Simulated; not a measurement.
# ZrTiTe4: a trial structure relaxed

Where does this trial cell of ZrTiTe4 go when cell and atoms are let free?

Method: DFT PBE, scalar-relativistic, plane waves, PAW.

## 1. The system as given

It takes space group F-43m (No. 216, cubic). The conventional cell has a = 8.927 Å, b = 8.927 Å, c = 8.927 Å, α = 90.00°, β = 90.00°, γ = 90.00°. Zr (site symmetry -43m) is surrounded by 12 Te at 3.72 Å and 4 Ti at 3.87 Å. Around Ti (site symmetry -43m) lie 12 Te at 3.68 Å and 4 Zr at 3.87 Å. Te (site symmetry 3m) is surrounded by 6 Te at 2.99 to 3.32 Å and 3 Ti at 3.68 Å and 3 Zr at 3.72 Å.

Structure file:

```cif
data_structure
_symmetry_space_group_name_H-M 'P 1'
_symmetry_Int_Tables_number 1
_cell_length_a 6.3122
_cell_length_b 6.3122
_cell_length_c 6.3122
_cell_angle_alpha 60.000
_cell_angle_beta 60.000
_cell_angle_gamma 60.000
_cell_volume 177.84
loop_
_atom_site_label
_atom_site_type_symbol
_atom_site_fract_x
_atom_site_fract_y
_atom_site_fract_z
_atom_site_occupancy
Zr1 Zr 0.00000 0.00000 0.00000 1
Ti1 Ti 0.25000 0.25000 0.25000 1
Te1 Te 0.61858 0.61858 0.61858 1
Te2 Te 0.61858 0.61858 0.14426 1
Te3 Te 0.61858 0.14426 0.61858 1
Te4 Te 0.14426 0.61858 0.61858 1
```

The cell is invented: random cell by space group and Wyckoff sites (F-43m, No. 216). The dimensions are guesses.

## 2. Probe: one point on a coarse mesh

input.yaml

```yaml
crystal:
  lattice:
    - [0.0, 4.46339282, 4.46339282]
    - [4.46339282, 0.0, 4.46339282]
    - [4.46339282, 4.46339282, 0.0]
  atoms:
    - { symbol: Zr, position: [0.0, 0.0, 0.0] }
    - { symbol: Ti, position: [0.25, 0.25, 0.25] }
    - { symbol: Te, position: [0.61858081, 0.61858081, 0.61858081] }
    - { symbol: Te, position: [0.61858081, 0.61858081, 0.14425757] }
    - { symbol: Te, position: [0.61858081, 0.14425757, 0.61858081] }
    - { symbol: Te, position: [0.14425757, 0.61858081, 0.61858081] }
basis:
  ecutwfc: 420
kpoints:
  mp_grid: { grid: [4, 4, 4] }
hamiltonian:
  xc: pbe
scf:
  occupations: { method: gaussian, width: 0.1 }
  lower_state_search: "off"
output:
  forces: true
  stress: true
  eigenvalues: true
```

Launch:

```bash
$ dft run input.yaml --threads 1 --pin off --max-ram 2560MiB --backend cpu --events-out ev --progress --plain --runs-dir out
```

Log, shortened:

```text
[...]
SCF converged after 8 iterations
Free energy (F): -34597.883612 eV
[...]
E sigma→0 (E₀):  -34597.843301 eV
Entropy (-TS):   -0.080623 eV (-13.437 meV/atom)
Fermi energy:    10.602314 eV
[...]
--- Forces (eV/Å), atoms counted from 1 ---
  atom   1  Zr     0.00000000    -0.00000000    -0.00000000
  atom   2  Ti    -0.00000000     0.00000000    -0.00000000
  atom   3  Te     1.01000906     1.01000906     1.01000906
  atom   4  Te    -1.01000906    -1.01000906     1.01000906
  atom   5  Te    -1.01000906     1.01000906    -1.01000906
  atom   6  Te     1.01000906    -1.01000906    -1.01000906
[...]
--- Stress (GPa, compression-positive) ---
       -2.775051       0.000000       0.000000
        0.000000      -2.775051      -0.000000
        0.000000      -0.000000      -2.775051
  P = ⅓ Tr σ = -2.7751 GPa (-27.751 kbar)
--- Band table (eV; the first three rows and the last of 8) ---
[...]
```

Wall time 3.4 s (1 thread of Intel Xeon 6975P-C (Granite Rapids), shared host); peak memory 0.45 GiB.

Read-out: pressure -2.8 GPa, largest force 1.75 eV/Å, gap on this mesh none (metal). A cheap, loose relaxation comes first.

(Continued in part 2 of 4.)
